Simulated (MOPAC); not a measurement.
**C5H13Ga (SMILES CC[CH2][Ga]([CH3])[CH3]) at PM6-D3H4**

What is the energy difference between two shapes of C5H13Ga at PM6-D3H4? 

The results are computed with MOPAC 23.2.5.

3 further runs of the same task are left out: 2 that didn't finish, 1 set aside as unsound or not needed.

### 1 The structure to begin with

The species is C5H13Ga (19 atoms), meant as a singlet with charge 0. SMILES: `CC[CH2][Ga]([CH3])[CH3]`. The shape comes from GFN2-xTB, which is rough for such elements, and wasn't checked as a minimum. This is one conformer, not always the lowest.

Some bond lengths: Ga1–C2 2.050 Å, Ga1–C6 2.050 Å, Ga1–C10 2.064 Å, C10–C11 1.536 Å, C11–C12 1.526 Å, C2–H3 1.093 Å, C2–H4 1.094 Å, C2–H5 1.094 Å, C6–H7 1.094 Å, C6–H8 1.093 Å, C6–H9 1.094 Å, C10–H13 1.098 Å, C10–H14 1.098 Å, C11–H15 1.097 Å, C11–H16 1.097 Å, C12–H17 1.089 Å. Some angles: C2–Ga1–C6 119.0°, C2–Ga1–C10 120.6°, C6–Ga1–C10 120.4°, Ga1–C10–C11 109.9°, C10–C11–C12 112.0°, Ga1–C2–H3 111.7°, Ga1–C2–H4 110.9°, Ga1–C2–H5 111.0°, Ga1–C6–H7 110.9°, Ga1–C6–H8 112.0°.

### 2 The polarisability at PM6-D3H4

run.mop

```
PM6-D3H4 STATIC 1SCF AUX(PRECISION=6) T=10M THREADS=1
C5H13Ga charge 0
CC[CH2][Ga]([CH3])[CH3]
Ga     0.661700     0.954880    -0.558570
C      2.711490     0.986820    -0.525230
H      3.122180     0.093530    -0.047300
H      3.079070     1.863540     0.015710
H      3.119300     1.032780    -1.539470
C     -0.359240     2.732160    -0.520190
H     -0.441170     3.112310     0.502280
H     -1.373230     2.630760    -0.916460
H      0.162730     3.492720    -1.107710
C     -0.360720    -0.837980    -0.552320
C     -0.848540    -1.157780     0.868150
C     -1.617580    -2.474010     0.925540
H      0.282760    -1.654730    -0.904500
H     -1.227130    -0.803730    -1.225680
H     -1.493950    -0.346180     1.224690
H      0.011400    -1.213000     1.546530
H     -0.989880    -3.296010     0.586020
H     -1.942170    -2.687010     1.942340
H     -2.497060    -2.429080     0.286160
```

The run is started by

```bash
$ mopac run.mop
```

run.out:

```text
MOPAC v23.2.5
PM6-D3H4 CALCULATION RESULTS

 *  PM6-D3H4   - CORRECT DISPERSION AND HYDROGEN BOND TERMS USING THE D3H4 METHOD
 *  STATIC     - CALCULATE STATIC FIELD POLARIZABILITIES
 *  1SCF       - DO 1 SCF AND THEN STOP
 *  THREADS=1  - MULTI-THREADING NOT USED
 *  AUX        - OUTPUT AUXILIARY INFORMATION
PM6-D3H4 STATIC 1SCF AUX(PRECISION=6) T=10M THREADS=1
 C5H13Ga charge 0
 CC[CH2][Ga]([CH3])[CH3]
   ATOM   CHEMICAL          X               Y               Z
  NUMBER   SYMBOL      (ANGSTROMS)     (ANGSTROMS)     (ANGSTROMS)

     1      Ga          0.66170000  *   0.95488000  *  -0.55857000  *
     2       C          2.71149000  *   0.98682000  *  -0.52523000  *
     3       H          3.12218000  *   0.09353000  *  -0.04730000  *
     4       H          3.07907000  *   1.86354000  *   0.01571000  *
     5       H          3.11930000  *   1.03278000  *  -1.53947000  *
     6       C         -0.35924000  *   2.73216000  *  -0.52019000  *
     7       H         -0.44117000  *   3.11231000  *   0.50228000  *
     8       H         -1.37323000  *   2.63076000  *  -0.91646000  *
     9       H          0.16273000  *   3.49272000  *  -1.10771000  *
    10       C         -0.36072000  *  -0.83798000  *  -0.55232000  *
    11       C         -0.84854000  *  -1.15778000  *   0.86815000  *
    12       C         -1.61758000  *  -2.47401000  *   0.92554000  *
    13       H          0.28276000  *  -1.65473000  *  -0.90450000  *
    14       H         -1.22713000  *  -0.80373000  *  -1.22568000  *
    15       H         -1.49395000  *  -0.34618000  *   1.22469000  *
    16       H          0.01140000  *  -1.21300000  *   1.54653000  *
    17       H         -0.98988000  *  -3.29601000  *   0.58602000  *
    18       H         -1.94217000  *  -2.68701000  *   1.94234000  *
    19       H         -2.49706000  *  -2.42908000  *   0.28616000  *

          CARTESIAN COORDINATES

    NO.       ATOM           X           Y           Z

     1        Ga          0.6617      0.9549     -0.5586
     2         C          2.7115      0.9868     -0.5252
     3         H          3.1222      0.0935     -0.0473
     4         H          3.0791      1.8635      0.0157
     5         H          3.1193      1.0328     -1.5395
     6         C         -0.3592      2.7322     -0.5202
     7         H         -0.4412      3.1123      0.5023
     8         H         -1.3732      2.6308     -0.9165
     9         H          0.1627      3.4927     -1.1077
    10         C         -0.3607     -0.8380     -0.5523
    11         C         -0.8485     -1.1578      0.8682
    12         C         -1.6176     -2.4740      0.9255
    13         H          0.2828     -1.6547     -0.9045
    14         H         -1.2271     -0.8037     -1.2257
    15         H         -1.4940     -0.3462      1.2247
    16         H          0.0114     -1.2130      1.5465
    17         H         -0.9899     -3.2960      0.5860
    18         H         -1.9422     -2.6870      1.9423
    19         H         -2.4971     -2.4291      0.2862

           Empirical Formula: C5 H13 Ga  =    19 atoms

      MOLECULAR POINT GROUP   :   C1

      RHF CALCULATION, NO. OF DOUBLY OCCUPIED LEVELS = 18

 -------------------------------------------------------------------------------
 PM6-D3H4 STATIC 1SCF AUX(PRECISION=6) T=10M THREADS=1
 C5H13Ga charge 0
 CC[CH2][Ga]([CH3])[CH3]

     1SCF WAS SPECIFIED, SO BFGS WAS NOT USED
     SCF FIELD WAS ACHIEVED

                              PM6-D3H4 CALCULATION

          FINAL HEAT OF FORMATION =         11.74282 KCAL/MOL =      49.13195 KJ/MOL

          COSMO AREA              =        171.72 SQUARE ANGSTROMS
          COSMO VOLUME            =        164.41 CUBIC ANGSTROMS

          IONIZATION POTENTIAL    =         10.003991 EV
          HOMO LUMO ENERGIES (EV) =        -10.004  0.439
          NO. OF FILLED LEVELS    =         18
          MOLECULAR WEIGHT        =        142.8927         POINT GROUP:  C1

          MOLECULAR DIMENSIONS (Angstroms)

            Atom       Atom       Distance
            H    18    H     9     7.20572
            H     8    H     3     5.08794
            H     7    H    14     3.27177

          SCF CALCULATIONS        =          1

          WALL-CLOCK TIME         =      0.023 SECONDS
          COMPUTATION TIME        =      0.022 SECONDS

   ATOM   CHEMICAL          X               Y               Z
  NUMBER   SYMBOL      (ANGSTROMS)     (ANGSTROMS)     (ANGSTROMS)

     1      Ga          0.66170000  *   0.95488000  *  -0.55857000  *
     2       C          2.71149000  *   0.98682000  *  -0.52523000  *
     3       H          3.12218000  *   0.09353000  *  -0.04730000  *
     4       H          3.07907000  *   1.86354000  *   0.01571000  *
     5       H          3.11930000  *   1.03278000  *  -1.53947000  *
     6       C         -0.35924000  *   2.73216000  *  -0.52019000  *
     7       H         -0.44117000  *   3.11231000  *   0.50228000  *
     8       H         -1.37323000  *   2.63076000  *  -0.91646000  *
     9       H          0.16273000  *   3.49272000  *  -1.10771000  *
    10       C         -0.36072000  *  -0.83798000  *  -0.55232000  *
    11       C         -0.84854000  *  -1.15778000  *   0.86815000  *
    12       C         -1.61758000  *  -2.47401000  *   0.92554000  *
    13       H          0.28276000  *  -1.65473000  *  -0.90450000  *
    14       H         -1.22713000  *  -0.80373000  *  -1.22568000  *
    15       H         -1.49395000  *  -0.34618000  *   1.22469000  *
    16       H          0.01140000  *  -1.21300000  *   1.54653000  *
    17       H         -0.98988000  *  -3.29601000  *   0.58602000  *
    18       H         -1.94217000  *  -2.68701000  *   1.94234000  *
    19       H         -2.49706000  *  -2.42908000  *   0.28616000  *

                             CARTESIAN COORDINATES

   1   Ga        0.661700000     0.954880000    -0.558570000
   2    C        2.711490000     0.986820000    -0.525230000
   3    H        3.122180000     0.093530000    -0.047300000
   4    H        3.079070000     1.863540000     0.015710000
   5    H        3.119300000     1.032780000    -1.539470000
   6    C       -0.359240000     2.732160000    -0.520190000
   7    H       -0.441170000     3.112310000     0.502280000
   8    H       -1.373230000     2.630760000    -0.916460000
   9    H        0.162730000     3.492720000    -1.107710000
  10    C       -0.360720000    -0.837980000    -0.552320000
  11    C       -0.848540000    -1.157780000     0.868150000
  12    C       -1.617580000    -2.474010000     0.925540000
  13    H        0.282760000    -1.654730000    -0.904500000
  14    H       -1.227130000    -0.803730000    -1.225680000
  15    H       -1.493950000    -0.346180000     1.224690000
  16    H        0.011400000    -1.213000000     1.546530000
  17    H       -0.989880000    -3.296010000     0.586020000
  18    H       -1.942170000    -2.687010000     1.942340000
  19    H       -2.497060000    -2.429080000     0.286160000

           Empirical Formula: C5 H13 Ga  =    19 atoms

      MOLECULAR POINT GROUP   :   C1

                  EIGENVALUES
 -27.92269 -24.20771 -24.09908 -23.53501 -20.27012 -15.78745 -15.67433 -14.22178
 -13.76732 -13.61216 -13.46563 -13.29844 -13.11605 -13.08928 -11.87838 -11.44928
 -10.44032 -10.00399   0.43887   1.26526   3.51710   3.55650   4.45618   4.62961
   5.68070   6.00849   6.02689   6.03592   6.08548   6.09315   6.10616   6.37574
   6.63799   6.74470   6.96802   6.98369   7.01530

              NET ATOMIC CHARGES AND DIPOLE CONTRIBUTIONS

  ATOM NO.   TYPE          CHARGE      No. of ELECS.   s-Pop       p-Pop
    1         Ga           0.155321        2.8447     1.31159     1.53309
    2          C          -0.538211        4.5382     1.09266     3.44555
    3          H           0.157693        0.8423     0.84231
    4          H           0.157682        0.8423     0.84232
    5          H           0.159647        0.8404     0.84035
    6          C          -0.538637        4.5386     1.09257     3.44607
    7          H           0.159813        0.8402     0.84019
    8          H           0.157287        0.8427     0.84271
    9          H           0.157531        0.8425     0.84247
   10          C          -0.338239        4.3382     1.10247     3.23576
   11          C          -0.202126        4.2021     1.07375     3.12837
   12          C          -0.466509        4.4665     1.08087     3.38564
   13          H           0.142283        0.8577     0.85772
   14          H           0.143019        0.8570     0.85698
   15          H           0.127021        0.8730     0.87298
   16          H           0.124753        0.8752     0.87525
   17          H           0.147994        0.8520     0.85201
   18          H           0.145729        0.8543     0.85427
   19          H           0.147948        0.8521     0.85205
 DIPOLE           X         Y         Z       TOTAL
 POINT-CHG.    -0.108    -0.156     0.111     0.220
 HYBRID         0.053     0.078    -0.041     0.103
 SUM           -0.055    -0.078     0.070     0.119

          ATOMIC ORBITAL ELECTRON POPULATIONS

     Atom    s        px        py        pz
    1 Ga   1.31159   0.72545   0.73334   0.07430
    2  C   1.09266   1.10673   1.17272   1.16610
    3  H   0.84231
    4  H   0.84232
    5  H   0.84035
    6  C   1.09257   1.15572   1.12428   1.16608
    7  H   0.84019
    8  H   0.84271
    9  H   0.84247
   10  C   1.10247   1.11804   1.07620   1.04152
   11  C   1.07375   1.08806   1.02144   1.01887
   12  C   1.08087   1.13933   1.07998   1.16633
   13  H   0.85772
   14  H   0.85698
   15  H   0.87298
   16  H   0.87525
   17  H   0.85201
   18  H   0.85427
   19  H   0.85205

    THE F-F METHOD IS PERFORMED USING BOTH AN ENERGY
    AND DIPOLE MOMENT EXPANSION.  THESE RESULTS ARE
    LISTED BELOW AS "H.o.F." AND "Dipole", RESPECTIVELY.

          MOLECULAR WEIGHT =  142.89

          ROTATIONAL CONSTANTS IN CM(-1)

          A =    0.13013307   B =    0.03748631   C =    0.03151823

           PRINCIPAL MOMENTS OF INERTIA IN UNITS OF 10**(-40)*GRAM-CM**2

          A =      215.1087   B =      746.7460   C =      888.1449

 ROTATION MATRIX FOR ORIENTATION OF MOLECULE:

         0.536375   -0.826157    0.172530
         0.790920    0.563379    0.238851
        -0.294528    0.008344    0.955606

          CARTESIAN COORDINATES

    NO.       ATOM         X         Y         Z

     1        Ga        0.7314   -0.0047   -0.0937
     2         C        1.8463   -1.6799    0.2994
     3         H        1.2193   -2.5184    0.6136
     4         H        2.5775   -1.4851    1.0892
     5         H        2.4001   -1.9993   -0.5885
     6         C        1.5781    1.8404    0.1913
     7         H        1.5337    2.1308    1.2451
     8         H        1.0708    2.6177   -0.3865
     9         H        2.6327    1.8327   -0.0984
    10         C       -1.2369   -0.1700   -0.6924
    11         C       -2.1698    0.0647    0.5045
    12         C       -3.6403   -0.0410    0.1123
    13         H       -1.4340   -1.1647   -1.1130
    14         H       -1.4762    0.5595   -1.4771
    15         H       -1.9791    1.0581    0.9277
    16         H       -1.9521   -0.6712    1.2879
    17         H       -3.8537   -1.0255   -0.3002
    18         H       -4.2823    0.1156    0.9771
    19         H       -3.8882    0.7055   -0.6397

 ENERGY OF "REORIENTED" SYSTEM WITHOUT FIELD:       11.74282 Kcal/mol

 APPLIED ELECTRIC FIELD MAGNITUDE:         0.10284 VOLTS PER ANGSTROM
    Step  1 of 36 done (+X)
    Step  2 of 36 done (-X)
    Step  3 of 36 done (+2X)
    Step  4 of 36 done (-2X)
    Step  5 of 36 done (+Y)
    Step  6 of 36 done (-Y)
    Step  7 of 36 done (+2Y)
    Step  8 of 36 done (-2Y)
    Step  9 of 36 done (+Y+X)

                     H.o.F.         Dipole

     X              0.044057       0.044068
     Y             -0.000995      -0.000951
     X             -0.015303      -0.015321

 MAGNITUDE:         0.046650       0.046665  (A.U.)
                    0.118572       0.118611  (DEBYE)

 Polarizability Tensor from Heat of Formation:

                     1          2          3
 ------------------------------------------
          1  98.838628
          2  -0.243329  91.332670
          3   5.958485  -0.005898  72.758732

    ROOT NO.    1           2           3

            71.46178    91.32629   100.14196

         1  -0.21269    -0.02601     0.97677
         2  -0.00231    -0.99963    -0.02712
         3   0.97712    -0.00803     0.21255

 Polarizability Tensor from Dipole Moment:

                     1          2          3
 ------------------------------------------
          1  98.813161
          2  -0.223841  91.316827
          3   5.955328  -0.002616  72.748892

    ROOT NO.    1           2           3

            71.45255    91.31146   100.11487

         1  -0.21270    -0.02386     0.97683
         2  -0.00227    -0.99969    -0.02492
         3   0.97712    -0.00752     0.21258

 Average Polarizability from:     H.o.F         Dipole
                               87.643344      87.626293  A.U.
                               12.986991      12.984464  ANG.**3
                            2.597328D-23   2.596823D-23  ESU

 *                    *
 * JOB ENDED NORMALLY *
 *                    *

 TOTAL JOB TIME:             0.15 SECONDS

 == MOPAC DONE ==
```

Wall time 0.16 s (1 thread of Arm Neoverse N1, shared host).

[end of part 1 of 2]
